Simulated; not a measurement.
# C2H2BrF: the cost of one run

Computed with the Python package of the program. The levels of theory stand in the script.

**1. Starting point**

Bond lengths: F1–C2 1.345 Å, C2–C3 1.330 Å, C3–Br4 1.852 Å, C2–H5 1.080 Å, C3–H6 1.083 Å. Angles: F1–C2–C3 121.4°, F1–C2–H5 111.4°, C3–C2–H5 127.2°, C2–C3–Br4 124.2°, C2–C3–H6 121.6°, Br4–C3–H6 114.2°.

No structure file is read: the coordinates are typed or built in the script.

**2. The script**

Input file methods.py:

```python
"""C2H2BrF at several levels of theory."""

from pathlib import Path
import warnings

import dft as az
import numpy as np

BASIS_SET = "def2-SVP"


def main() -> None:
    warnings.simplefilter("ignore", az.DeckWarning)

    system = (
        az.Crystal.molecule()
        .atom("F", (-1.8157, 0.3601, 0.0112))
        .atom("C", (-0.643, -0.2994, -0.0001))
        .atom("C", (0.5167, 0.351, 0.0012))
        .atom("Br", (2.1736, -0.4756, -0.0139))
        .atom("H", (-0.7926, -1.3692, -0.0098))
        .atom("H", (0.561, 1.4331, 0.0114))
    )

    calc = system.calculation().basis(gaussian=BASIS_SET)

    print("functional    E (Ha)        dipole (D)   HOMO (eV)  LUMO (eV)")
    for name in ["blyp", "pbe", "hf", "r2scan0", "pbe0"]:
        r = calc.functional(name).forces().orbitals().run(threads=1, runs_dir="runs").report
        lines = Path(r["orbitals_path"]).read_text().splitlines()
        field_of = lambda key: [line.split("=")[1].strip() for line in lines if line.startswith(key)]
        orbitals = [(27.211386 * float(e), s, float(n)) for e, s, n in zip(field_of("Ene="), field_of("Spin="), field_of("Occup="))]
        homo = max(e for e, _, n in orbitals if n > 0.5)
        lumo = min(e for e, _, n in orbitals if n < 0.5)
        dipole = 4.803205 * np.linalg.norm(r["charge_distribution"]["dipole_moment_e_ang"])
        print(f"{name:10s} {r['free_energy_ev'] / 27.211386246:14.6f} {dipole:9.3f} {homo:11.3f} {lumo:10.3f}")


if __name__ == "__main__":
    main()
```

**3. The input behind the calls**

The package turns the script's settings into the engine's input (first run):

```yaml
crystal:
  periodic: [false, false, false]
  atoms:
    - { symbol: F, position_ang: [-1.8157, 0.3601, 0.0112] }
    - { symbol: C, position_ang: [-0.643, -0.2994, -0.0001] }
    - { symbol: C, position_ang: [0.5167, 0.351, 0.0012] }
    - { symbol: Br, position_ang: [2.1736, -0.4756, -0.0139] }
    - { symbol: H, position_ang: [-0.7926, -1.3692, -0.0098] }
    - { symbol: H, position_ang: [0.561, 1.4331, 0.0114] }
basis:
  gaussian:
    orbitals: def2-SVP
hamiltonian:
  xc: blyp
output:
  orbitals: {}
  forces: true
```

**4. Running it**

Command:

```sh
python methods.py
```

What time and memory should one allow on 1 thread of Arm Neoverse V1, shared host?

About 16 s, with a peak of 0.25 GiB.
